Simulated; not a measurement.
# W3N: which structure is lowest

2 trial structures of W3N are relaxed, then compared.

Computed with an electronic-structure code (DFT PBE, scalar-relativistic, plane waves, PAW, unless a step's input says otherwise).

2 further runs of the same task are left out: 2 set aside as unsound or not needed.

## 1. Starting point

It takes space group P6_3/mmc (No. 194, hexagonal). Conventional cell: a = 5.438 Å, b = 5.438 Å, c = 4.365 Å, α = 90.00°, β = 90.00°, γ = 120.00°. W (site symmetry mm2) is surrounded by 4 N at 2.69 to 2.72 Å and 8 W at 2.69 to 2.72 Å. N (site symmetry -6m2) is surrounded by 12 W at 2.69 to 2.72 Å.

Structure file:

```xyz
8
Lattice="5.4378 0.0000 0.0000 -2.7189 4.7092 0.0000 0.0000 0.0000 4.3646" Properties=species:S:1:pos:R:3 pbc="T T T"
W     2.7189    3.1363    1.0912
W    -1.3567    3.9228    3.2735
W     1.3622    0.7864    1.0912
W     0.0000    1.5729    3.2735
W     4.0756    0.7864    1.0912
W     1.3567    3.9228    3.2735
N     0.0000    3.1395    1.0912
N     2.7189    1.5697    3.2735
```

This is candidate A: Ni3Sn (D0_19) type (P6_3/mmc, No. 194).

## 2. A first look at the start (candidate A)

input.yaml reads:

```yaml
crystal:
  lattice:
    - [5.4377519082, 0.0, 0.0]
    - [-2.7188759541, 4.709231292, 0.0]
    - [0.0, 0.0, 4.3646349096]
  atoms:
    - { symbol: W, position: [0.833, 0.666, 0.25] }
    - { symbol: W, position: [0.167, 0.833, 0.75] }
    - { symbol: W, position: [0.334, 0.167, 0.25] }
    - { symbol: W, position: [0.167, 0.334, 0.75] }
    - { symbol: W, position: [0.833, 0.167, 0.25] }
    - { symbol: W, position: [0.666, 0.833, 0.75] }
    - { symbol: "N", position: [0.3333333333, 0.6666666667, 0.25] }
    - { symbol: "N", position: [0.6666666667, 0.3333333333, 0.75] }
basis:
  ecutwfc: 420
kpoints:
  mp_grid: { grid: [6, 6, 4] }
hamiltonian:
  xc: pbe
scf:
  occupations: { method: gaussian, width: 0.1 }
  lower_state_search: "off"
output:
  forces: true
  stress: true
  eigenvalues: true
```

Run with:

```
$ dft run input.yaml --threads 1 --pin off --max-ram 2560MiB --backend cpu --events-out ev --progress --plain --runs-dir out
```

Standard output, shortened:

```text
[...]
SCF converged after 6 iterations
Free energy (F): -63066.823089 eV
[...]
E sigma→0 (E₀):  -63066.812041 eV
Entropy (-TS):   -0.022096 eV (-2.762 meV/atom)
Fermi energy:    20.517679 eV
[...]
--- Forces (eV/Å), atoms counted from 1 ---
  atom   1  W      0.00000000     0.81081737     0.00000000
  atom   2  W     -0.70218844     0.40540869     0.00000000
  atom   3  W     -0.70218844    -0.40540869     0.00000000
  atom   4  W      0.00000000    -0.81081737     0.00000000
  atom   5  W      0.70218844    -0.40540869     0.00000000
  atom   6  W      0.70218844     0.40540869     0.00000000
  atom   7  N     -0.00000000     0.00000000     0.00000000
  atom   8  N      0.00000000     0.00000000     0.00000000
[...]
--- Stress (GPa, compression-positive) ---
        5.822697       0.000000       0.000000
        0.000000       5.822697       0.000000
        0.000000       0.000000       8.154925
  P = ⅓ Tr σ = 6.6001 GPa (66.001 kbar)
--- Band table (eV; the first three rows and the last of 21) ---
[...]
```

Wall time 3.2 s (1 thread of Intel Xeon 6975P-C (Granite Rapids), shared host); peak memory 0.44 GiB.

Read-out: pressure 6.6 GPa, largest force 0.81 eV/Å, gap on this mesh none (metal). Stress or forces are large, so a loose relaxation on a coarse mesh comes first.

## 3. A loose first relaxation (candidate A)

input.yaml: that of step 2 with these lines changed.

```diff
@@ -27 +27,6 @@
   eigenvalues: true
+relax:
+  adjacent_minimum: "off"
+  f_tol: 0.04
+  max_steps: 70
+  cell: { stress_tol: 0.4 }
```

Run with:

```
$ dft run input.yaml --threads 1 --pin off --max-ram 2560MiB --backend cpu --events-out ev --progress --plain --runs-dir out
```

Standard output:

```text
Warning: RAYON_NUM_THREADS=1 ignored (pool sized by the plan → 1); use --threads N
Engine: dft, x86_64-unknown-linux-gnu
Pseudopotentials: kind: paw
Pseudopotential: W, paw, valence charge 14, recommended cutoff 420 eV (normal), W.paw
Pseudopotential: N, paw, valence charge 5, recommended cutoff 420 eV (normal), N.paw
Functional definition: PBE
  parameter kappa = 0.804
  parameter beta = 0.06672455060314922
  exchange = pbe_x(kappa = kappa, mu = beta*pi^2/3)
  correlation = pbe_c(beta = beta)
Crystal: 8 atoms, lattice volume = 111.768 Å³
Basis set: ecut = 420 eV, 2193 PW (Γ), exchange–correlation on 80×80×60 points (8 copies of the dense FFT grid, shifted against one another)
Bands: 57, of which v1, the nominal top of the filled ones, is band 47 counted from 1 (46 counted from 0)
Symmetry: 24 space group operations
Space group: P63/mmc (ITA 194), of the structure as read, at distance tolerance 4.8e-5 Å
k-points: 21 of 144
Non-local potential: W, projectors of the file, l = 0: 3, l = 1: 2, l = 2: 2, l = 3: 1
Non-local potential: N, projectors of the file, l = 0: 2, l = 1: 2, l = 2: 1
PAW form: soft (Blöchl's): semilocal exchange-correlation on the pseudo side does not see the compensation charge
PAW one-centre angular grid: W, 590 points (default); XC on 64 Gauss nodes
PAW one-centre angular grid: N, 110 points (default); XC on 64 Gauss nodes
Initial density: superposition of atomic densities (neutral atoms: chi_scale 0, normalization atom), corrected by the library's trained network
Initial wavefunctions: pseudopotential atomic-orbital guess
Functional: x = pbe(κ = 0.804, μ = 0.2195149727645171), c = pbe(β = 0.06672455060314922)
SCF iter   1: F=—  HF=-63066.957371 eV  |F-HF|=—  |Δ(HF+E_count)|=         —  Δρ=2.10e-2  dr2=7.35e-1  ethr=1.77e-3  ⟨swp⟩=5.1  Hψ=4486  notcnv=0
preconditioner: auto → Kerker (q_TF=auto, 2.651 Å⁻¹)  [metal: Δε(μ)=0.010 eV  Ē_g=6.075 eV  σ=0.100 eV  W_gap=0.06  n_scr=26 (ndim 8)  ℏωp=23.8 eV  f_vac=0.000  D(μ)=4.06/eV (n_scr^D=26)]
SCF iter   2: F=—  HF=-63066.858212 eV  |F-HF|=—  |Δ(HF+E_count)|=   9.92e-2  Δρ=9.91e-3  dr2=1.71e-1  ethr=7.82e-4  ⟨swp⟩=1.6  Hψ=1416  notcnv=0  defer=31
SCF iter   3: F=—  HF=-63066.823960 eV  |F-HF|=—  |Δ(HF+E_count)|=   3.43e-2  Δρ=1.78e-3  dr2=4.00e-3  ethr=1.82e-4  ⟨swp⟩=2.0  Hψ=1542  notcnv=0  defer=31
SCF iter   4: F=—  HF=-63066.822989 eV  |F-HF|=—  |Δ(HF+E_count)|=   9.71e-4  Δρ=3.10e-4  dr2=9.97e-5  ethr=4.25e-6  ⟨swp⟩=2.0  Hψ=1605  notcnv=0  defer=31
SCF iter   5: F=—  HF=-63066.823089 eV  |F-HF|=—  |Δ(HF+E_count)|=   9.93e-5  Δρ=4.00e-5  dr2=2.08e-6  ethr=1.06e-7  ⟨swp⟩=2.3  Hψ=1617  notcnv=0  defer=48
SCF iter   6: F=-63066.823089 eV  HF=-63066.823089 eV  |F-HF|=6.93e-9  |Δ(HF+E_count)|=   1.15e-7  Δρ=5.84e-6  dr2=2.65e-8  ethr=1.06e-10  ⟨swp⟩=10.9  Hψ=5653  notcnv=0
SCF 1 converged in 6 iterations: F = -63066.823089 eV  dr2 = 2.65e-8
relax step   1: F+E_penalty+E_count = -63066.82308874 eV  Δ(F+E_penalty+E_count) = +0.000e0 eV  max|allowed force component| = 8.108e-1 eV/Å  Δτ_max = 0.0000 Å  P = +6.600 GPa  Ω = 111.768 Å³  (6 SCF iters, dr2 threshold 1.00e-7 eV, accepted)
Crystal: 8 atoms, lattice volume = 120.894 Å³
Basis set: ecut = 420 eV, 2355 PW (Γ), exchange–correlation on 80×80×60 points (8 copies of the dense FFT grid, shifted against one another)
Initial density: handed on by an earlier stage of this run
Initial wavefunctions: those handed on with the density
iter 1 solved again at ethr=3.76e-4 eV; its pass at ethr=3.10e-3 eV (dr2=3.53e-1 eV) is discarded
SCF iter   1: F=—  HF=-63066.908745 eV  |F-HF|=—  |Δ(HF+E_count)|=         —  Δρ=1.63e-2  dr2=3.54e-1  ethr=3.76e-4  ⟨swp⟩=1.1  Hψ=5754  notcnv=0
preconditioner: auto → Resta (q_TF=auto, 2.616 Å⁻¹)  ε∞=17.0  [insulator: Δε(μ)=0.160 eV  Ē_g=5.733 eV  σ=0.100 eV  W_gap=0.67  n_scr=32 (ndim 8)  ℏωp=22.9 eV  f_vac=0.000  D(μ)=2.08/eV (n_scr^D=8)  ε∞_Penn≈17.0]
SCF iter   2: F=—  HF=-63066.856644 eV  |F-HF|=—  |Δ(HF+E_count)|=   5.21e-2  Δρ=8.72e-3  dr2=9.51e-2  ethr=3.76e-4  ⟨swp⟩=1.3  Hψ=1219  notcnv=0
SCF iter   3: F=—  HF=-63066.837892 eV  |F-HF|=—  |Δ(HF+E_count)|=   1.88e-2  Δρ=9.79e-4  dr2=1.03e-3  ethr=1.01e-4  ⟨swp⟩=2.0  Hψ=1622  notcnv=0
SCF iter   4: F=—  HF=-63066.837864 eV  |F-HF|=—  |Δ(HF+E_count)|=   2.86e-5  Δρ=2.58e-4  dr2=7.61e-5  ethr=1.10e-6  ⟨swp⟩=2.3  Hψ=1891  notcnv=0
SCF iter   5: F=—  HF=-63066.837957 eV  |F-HF|=—  |Δ(HF+E_count)|=   9.33e-5  Δρ=2.92e-5  dr2=6.17e-7  ethr=8.10e-8  ⟨swp⟩=2.0  Hψ=1627  notcnv=0
SCF iter   6: F=-63066.837957 eV  HF=-63066.837957 eV  |F-HF|=3.51e-9  |Δ(HF+E_count)|=   5.58e-8  Δρ=5.32e-6  dr2=2.31e-8  ethr=6.56e-10  ⟨swp⟩=5.4  Hψ=4927  notcnv=0
SCF 2 converged in 6 iterations: F = -63066.837957 eV  dr2 = 2.31e-8
relax step   2: F+E_penalty+E_count = -63066.83795694 eV  Δ(F+E_penalty+E_count) = -1.487e-2 eV  max|allowed force component| = 1.827e-1 eV/Å  Δτ_max = 0.0647 Å  P = -8.212 GPa  Ω = 120.894 Å³  energy of the carried Pulay correction = -1.141e-2 eV  (6 SCF iters, dr2 threshold 8.00e-7 eV, accepted)
Crystal: 8 atoms, lattice volume = 116.350 Å³
Basis set: ecut = 420 eV, 2301 PW (Γ), exchange–correlation on 80×80×60 points (8 copies of the dense FFT grid, shifted against one another)
iter 1 solved again at ethr=3.98e-5 eV; its pass at ethr=3.10e-3 eV (dr2=3.75e-2 eV) is discarded
SCF iter   1: F=—  HF=-63067.002087 eV  |F-HF|=—  |Δ(HF+E_count)|=         —  Δρ=5.81e-3  dr2=3.78e-2  ethr=3.98e-5  ⟨swp⟩=1.0  Hψ=5669  notcnv=0
preconditioner: auto → Resta (q_TF=auto, 2.633 Å⁻¹)  ε∞=17.0  [insulator: Δε(μ)=0.113 eV  Ē_g=5.844 eV  σ=0.100 eV  W_gap=0.57  n_scr=26 (ndim 8)  ℏωp=23.3 eV  f_vac=0.000  D(μ)=3.48/eV (n_scr^D=26)  ε∞_Penn≈17.0]
SCF iter   2: F=—  HF=-63066.997117 eV  |F-HF|=—  |Δ(HF+E_count)|=   4.97e-3  Δρ=3.14e-3  dr2=1.03e-2  ethr=3.98e-5  ⟨swp⟩=1.4  Hψ=1224  notcnv=0
SCF iter   3: F=—  HF=-63066.995100 eV  |F-HF|=—  |Δ(HF+E_count)|=   2.02e-3  Δρ=4.33e-4  dr2=2.40e-4  ethr=1.10e-5  ⟨swp⟩=2.0  Hψ=1569  notcnv=0
SCF iter   4: F=—  HF=-63066.995187 eV  |F-HF|=—  |Δ(HF+E_count)|=   8.65e-5  Δρ=8.89e-5  dr2=8.44e-6  ethr=2.55e-7  ⟨swp⟩=2.0  Hψ=1616  notcnv=0
iter 5 did not close the SCF: its close was put off for the readings that it lacked (scf_convergence_deferred on its scf_iter line)
SCF iter   5: F=-63066.995187 eV  HF=-63066.995187 eV  |F-HF|=1.02e-8  |Δ(HF+E_count)|=   2.39e-7  Δρ=9.53e-6  dr2=6.02e-8  ethr=8.98e-9  ⟨swp⟩=2.0  Hψ=1660  notcnv=0
SCF iter   6: F=-63066.995187 eV  HF=-63066.995187 eV  |F-HF|=1.09e-10  |Δ(HF+E_count)|=   3.18e-8  Δρ=1.69e-6  dr2=2.08e-9  ethr=6.40e-11  ⟨swp⟩=2.9  Hψ=3934  notcnv=0
SCF 3 converged in 6 iterations: F = -63066.995187 eV  dr2 = 2.08e-9
relax step   3: F+E_penalty+E_count = -63066.99518668 eV  Δ(F+E_penalty+E_count) = -1.572e-1 eV  max|allowed force component| = 1.191e-2 eV/Å  Δτ_max = 0.0225 Å  P = -1.252 GPa  Ω = 116.350 Å³  energy of the carried Pulay correction = -5.844e-3 eV  (6 SCF iters, dr2 threshold 8.00e-7 eV, accepted)
Crystal: 8 atoms, lattice volume = 115.653 Å³
Basis set: ecut = 420 eV, 2289 PW (Γ), exchange–correlation on 80×80×60 points (8 copies of the dense FFT grid, shifted against one another)
iter 1 solved again at ethr=1.43e-6 eV; its pass at ethr=3.10e-3 eV (dr2=1.34e-3 eV) is discarded
SCF iter   1: F=—  HF=-63066.999351 eV  |F-HF|=—  |Δ(HF+E_count)|=         —  Δρ=8.41e-4  dr2=1.38e-3  ethr=1.43e-6  ⟨swp⟩=2.0  Hψ=5162  notcnv=0
preconditioner: auto → Resta (q_TF=auto, 2.636 Å⁻¹)  ε∞=16.8  [insulator: Δε(μ)=0.111 eV  Ē_g=5.885 eV  σ=0.100 eV  W_gap=0.57  n_scr=26 (ndim 8)  ℏωp=23.4 eV  f_vac=0.000  D(μ)=3.59/eV (n_scr^D=26)  ε∞_Penn≈16.8]
SCF iter   2: F=—  HF=-63066.999153 eV  |F-HF|=—  |Δ(HF+E_count)|=   1.98e-4  Δρ=4.10e-4  dr2=3.27e-4  ethr=1.43e-6  ⟨swp⟩=1.5  Hψ=1272  notcnv=0
SCF iter   3: F=—  HF=-63066.999198 eV  |F-HF|=—  |Δ(HF+E_count)|=   4.51e-5  Δρ=8.49e-5  dr2=1.46e-5  ethr=3.48e-7  ⟨swp⟩=2.1  Hψ=1496  notcnv=0
iter 4 did not close the SCF: its close was put off for the readings that it lacked (scf_convergence_deferred on its scf_iter line)
SCF iter   4: F=-63066.999195 eV  HF=-63066.999195 eV  |F-HF|=6.58e-8  |Δ(HF+E_count)|=   3.30e-6  Δρ=2.01e-5  dr2=3.22e-7  ethr=1.55e-8  ⟨swp⟩=2.0  Hψ=1508  notcnv=0
iter 5 did not close the SCF: its close was put off for the readings that it lacked (scf_convergence_deferred on its scf_iter line)
SCF iter   5: F=-63066.999195 eV  HF=-63066.999195 eV  |F-HF|=2.98e-10  |Δ(HF+E_count)|=   1.86e-8  Δρ=2.56e-6  dr2=4.17e-9  ethr=3.43e-10  ⟨swp⟩=2.0  Hψ=1679  notcnv=0
SCF iter   6: F=-63066.999195 eV  HF=-63066.999195 eV  |F-HF|=3.64e-11  |Δ(HF+E_count)|=  6.91e-10  Δρ=3.91e-7  dr2=1.42e-10  ethr=4.44e-12  ⟨swp⟩=1.2  Hψ=3426  notcnv=0
the search or the solves at the SCF's close seem to have found levels that the self-consistency loop had missed (the run counts 1). By its estimate they hold under 1e-12 electrons; where the run keeps them, the occupations were computed again with them
SCF 4 converged in 6 iterations: F = -63066.999195 eV  dr2 = 1.42e-10
relax step   4: F+E_penalty+E_count = -63066.99919506 eV  Δ(F+E_penalty+E_count) = -4.008e-3 eV  max|allowed force component| = 4.295e-4 eV/Å  Δτ_max = 0.0017 Å  P = +0.074 GPa  Ω = 115.653 Å³  energy of the carried Pulay correction = -4.971e-3 eV  (6 SCF iters, dr2 threshold 8.00e-7 eV, accepted)
Initial wavefunctions: pseudopotential atomic-orbital guess (no wavefunctions were taken with the density)
iter 1 solved again at ethr=1.01e-8 eV; its pass at ethr=3.10e-3 eV (dr2=9.51e-6 eV) is discarded
SCF iter   1: F=—  HF=-63067.004789 eV  |F-HF|=—  |Δ(HF+E_count)|=         —  Δρ=2.16e-4  dr2=6.09e-6  ethr=1.01e-8  ⟨swp⟩=4.0  Hψ=8077  notcnv=0
preconditioner: auto → Resta (q_TF=auto, 2.636 Å⁻¹)  ε∞=16.8  [insulator: Δε(μ)=0.115 eV  Ē_g=5.888 eV  σ=0.100 eV  W_gap=0.58  n_scr=26 (ndim 8)  ℏωp=23.4 eV  f_vac=0.000  D(μ)=3.57/eV (n_scr^D=26)  ε∞_Penn≈16.8]
SCF iter   2: F=—  HF=-63067.004954 eV  |F-HF|=—  |Δ(HF+E_count)|=   1.65e-4  Δρ=1.10e-4  dr2=1.06e-6  ethr=6.48e-9  ⟨swp⟩=2.0  Hψ=1552  notcnv=0
SCF iter   3: F=—  HF=-63067.004972 eV  |F-HF|=—  |Δ(HF+E_count)|=   1.80e-5  Δρ=1.33e-5  dr2=2.42e-8  ethr=1.13e-9  ⟨swp⟩=2.0  Hψ=1657  notcnv=0
iter 4 did not close the SCF: its close was put off for the readings that it lacked (scf_convergence_deferred on its scf_iter line)
SCF iter   4: F=-63067.004972 eV  HF=-63067.004972 eV  |F-HF|=3.06e-10  |Δ(HF+E_count)|=   2.01e-7  Δρ=8.97e-7  dr2=4.41e-10  ethr=2.57e-11  ⟨swp⟩=2.0  Hψ=1666  notcnv=0
iter 5 did not close the SCF: its close was put off for the readings that it lacked (scf_convergence_deferred on its scf_iter line)
SCF iter   5: F=-63067.004972 eV  HF=-63067.004972 eV  |F-HF|=1.46e-11  |Δ(HF+E_count)|=  3.93e-10  Δρ=1.03e-7  dr2=1.52e-11  ethr=1.00e-12  ⟨swp⟩=1.6  Hψ=1409  notcnv=0
SCF iter   6: F=-63067.004972 eV  HF=-63067.004972 eV  |F-HF|=5.09e-11  |Δ(HF+E_count)|=  2.91e-11  Δρ=2.18e-8  dr2=3.53e-13  ethr=1.00e-12  ⟨swp⟩=1.4  Hψ=2521  notcnv=0
SCF 5 converged in 6 iterations: F = -63067.004972 eV  dr2 = 3.53e-13
relax step   5: F+E_penalty+E_count = -63067.00497232 eV  Δ(F+E_penalty+E_count) = -5.777e-3 eV  max|allowed force component| = 1.750e-4 eV/Å  Δτ_max = 0.0000 Å  P = +0.129 GPa  Ω = 115.653 Å³  stress off target by 3.97e-1 GPa  SCF on the basis re-selected at this cell (its energy is not comparable with the rows above)  (6 SCF iters)
basis re-selected at this cell: Δ(F+E_penalty+E_count) = -5.777e-3 eV, ΔP = +0.056 GPa vs the last step (what re-selecting the basis moved, of the pressure what is left beyond the Pulay correction that the steps carried, after the strain that the cell walked since its last selection, with what the two solves' SCF thresholds leave and, on support functions, any second-order correction that the steps lacked; it is no measure of the basis error at this ecutwfc). This SCF's stress stands 3.97e-1 GPa from its target on what of the cell is left free (relax.cell.stress_tol is 4.00e-1 GPa) and its largest allowed force component is 1.75e-4 eV/Å (relax.f_tol is 4.00e-2 eV/Å): within both
SCF converged after 6 iterations
Free energy (F): -63067.004972 eV
Harris-Foulkes:  -63067.004972 eV  (|F-HF|=5.09e-11)
Internal energy: -63066.987137 eV  (E = F + TS)
E sigma→0 (E₀):  -63066.996055 eV
Entropy (-TS):   -0.017835 eV (-2.229 meV/atom)
Fermi energy:    19.705505 eV
--- Per-component energies (eV) ---
  E_band       = -610.822421
  E_kinetic    = 2941.668673
  E_local      = -4482.363623  (includes V_loc(G=0)·N_el)
  E_nonlocal   = 107.700953
  E_hartree    = 1592.209933
  E_xc         = -1715.045643
  E_vxc        = -1576.822957  (∫ρ·V_xc dr)
  E_paw        = -51627.565706  (= ΣΔE_a)
  E_vpaw       = -785.425144  (= ΣTr[D̂ρ^β])
  E_aug_tail   = -0.000207  (compensation charges beyond the density's cutoff)
  E_ewald      = -9883.591517
  E_smearing   = -0.017835  (= −TS)
  E_closure    = 0.000000  (closes the sum)
  Σ components = -63067.004972   (vs F -63067.004972, Δ=0.00e0)
--- Forces (eV/Å), atoms counted from 1 ---
  atom   1  W     -0.00000000    -0.00017499     0.00000000
  atom   2  W      0.00015155    -0.00008750     0.00000000
  atom   3  W      0.00015155     0.00008750     0.00000000
  atom   4  W      0.00000000     0.00017499     0.00000000
  atom   5  W     -0.00015155     0.00008750     0.00000000
  atom   6  W     -0.00015155    -0.00008750     0.00000000
  atom   7  N     -0.00000000    -0.00000000     0.00000000
  atom   8  N      0.00000000     0.00000000     0.00000000
  max |Σ_I F_I| component: 1.85e-17 eV/Å
--- Stress (GPa, compression-positive) ---
       -0.004324       0.000000       0.000000
        0.000000      -0.004324       0.000000
        0.000000       0.000000       0.396623
  P = ⅓ Tr σ = 0.1293 GPa (1.293 kbar)
--- Band table (eV; the first three rows and the last of 21) ---
  k-point 0: bands = ["-54.3956", "-54.2669", "-54.2669", "-54.2578", "-54.1993", "-54.1993", "-19.3957", "-19.2687", "-19.0954", "-18.9415", "-18.9415", "-18.8521", "-18.8521", "-18.8021", "-18.8021", "-18.5004", "-18.1968", "-18.1968", "-18.0978", "-18.0524", "-18.0524", "-18.0440", "-18.0440", "-18.0107", "4.8700", "5.4452", "12.8339", "13.4934", "14.3776", "14.4936", "14.4936", "14.9818", "14.9818", "15.4207", "15.4207", "15.5747", "15.7897", "16.5549", "16.5549", "16.9842", "17.3844", "17.3844", "18.2850", "18.2940", "18.6250", "18.6250", "19.4634", "20.1436", "20.1436", "21.7139", "21.7139", "21.8473", "21.8473", "22.2206", "22.2206", "22.4022", "22.6081"]
  k-point 1: bands = ["-54.3756", "-54.2782", "-54.2570", "-54.2570", "-54.2092", "-54.2092", "-19.3786", "-19.2944", "-19.1106", "-19.1106", "-18.9698", "-18.9698", "-18.9372", "-18.5197", "-18.5197", "-18.4432", "-18.1859", "-18.1859", "-18.1769", "-18.1585", "-18.0571", "-18.0571", "-18.0339", "-18.0339", "5.0442", "5.4054", "12.3478", "13.6739", "14.3010", "14.7254", "14.7254", "14.8725", "14.8725", "15.7237", "15.7237", "15.8555", "15.9461", "15.9461", "16.5559", "17.0569", "17.4708", "17.4708", "18.1116", "18.1116", "18.4843", "18.7207", "18.9843", "20.9563", "20.9563", "21.1219", "21.1766", "21.1766", "21.2868", "21.2868", "21.9274", "21.9274", "23.1199"]
  k-point 2: bands = ["-54.3271", "-54.3271", "-54.2331", "-54.2331", "-54.2331", "-54.2331", "-19.3378", "-19.3378", "-19.1256", "-19.1256", "-19.1256", "-19.1256", "-18.5641", "-18.5641", "-18.3026", "-18.3026", "-18.2516", "-18.2516", "-18.2516", "-18.2516", "-18.0555", "-18.0555", "-18.0555", "-18.0555", "5.2952", "5.2952", "12.5232", "12.5232", "14.8311", "14.8311", "14.8311", "14.8311", "16.1639", "16.1639", "16.1639", "16.1639", "16.2246", "16.2246", "16.4630", "16.4630", "16.9955", "16.9955", "16.9955", "16.9955", "18.2632", "18.2632", "20.7767", "20.7767", "20.7767", "20.7767", "20.9348", "20.9348", "21.7900", "21.7900", "22.6713", "22.6713", "22.6713"]
  k-point 20: bands = ["-54.2937", "-54.2937", "-54.2669", "-54.2669", "-54.2332", "-54.2332", "-19.0694", "-19.0694", "-19.0307", "-19.0307", "-19.0242", "-19.0242", "-18.5200", "-18.5200", "-18.5142", "-18.5142", "-18.3751", "-18.3751", "-18.2878", "-18.2878", "-18.1574", "-18.1574", "-18.1490", "-18.1490", "5.5175", "5.5175", "13.0729", "13.0729", "14.1437", "14.1437", "14.7769", "14.7769", "15.1442", "15.1442", "16.3561", "16.3561", "16.6956", "16.6956", "17.0789", "17.0789", "17.9401", "17.9401", "18.8667", "18.8667", "19.1820", "19.1820", "19.8060", "19.8060", "20.6352", "20.6352", "20.8209", "20.8209", "21.1012", "21.1012", "21.9540", "21.9540", "21.9907"]
--- Relaxed structure (4 steps of the walk, 4 accepted, 1 SCFs on fresh bases) ---
  F+E_penalty+E_count = -63067.00497232 eV   max|allowed force component| = 1.750e-4 eV/Å   (the final SCF, on the basis selected at the relaxed cell)
  cell:  # Å, volume = 115.6534 Å³
    - [5.477169702210055, 0.0, 0.0]
    - [-2.7385848511050277, 4.743368102952356, 0.0]
    - [0.0, 0.0, 4.451593002671638]
  atoms:
    - { symbol: W, position: [0.8372985807332733, 0.6745971614665468, 0.25] }
    - { symbol: W, position: [0.16270141926672677, 0.8372985807332733, 0.75] }
    - { symbol: W, position: [0.3254028385334534, 0.16270141926672668, 0.25] }
    - { symbol: W, position: [0.16270141926672668, 0.32540283853345336, 0.75] }
    - { symbol: W, position: [0.8372985807332731, 0.16270141926672668, 0.25] }
    - { symbol: W, position: [0.6745971614665467, 0.8372985807332733, 0.75] }
    - { symbol: N, position: [0.3333333333333333, 0.6666666666666667, 0.25] }
    - { symbol: N, position: [0.6666666666666669, 0.3333333333333333, 0.75] }
```

It took 19 s on 1 thread of Intel Xeon 6975P-C (Granite Rapids), shared host; peak memory 0.47 GiB.

The steps of the relaxation:

```csv
step,E - E(step 1) (eV/cell),largest force component (eV/Å),pressure (GPa),volume (Å³)
1,0.0000,0.8108,6.60,111.77
2,-0.0149,0.1827,-8.21,120.89
3,-0.1721,0.0119,-1.25,116.35
4,-0.1761,0.0004,0.07,115.65
5,-0.1819,0.0002,0.13,115.65
```

Step 1 is the start. Step 5 repeats the geometry before it on a plane-wave basis chosen anew for that cell, so its energy need not be comparable with the rows above.

|  | before | after | change |
| --- | --- | --- | --- |
| a (Å) | 5.438 | 5.477 | +0.7 % |
| b (Å) | 5.438 | 5.477 | +0.7 % |
| c (Å) | 4.365 | 4.452 | +2.0 % |
| volume (Å³/atom) | 13.97 | 14.46 | +3.5 % |
| shortest distance (Å) | 2.686 | 2.673 | -0.5 % |
| space group (0.01 Å) | P6_3/mmc | P6_3/mmc | same |

Forces and stress were held to the start's 24 operations: a distortion of lower symmetry was not tested.

[end of part 1 of 4]
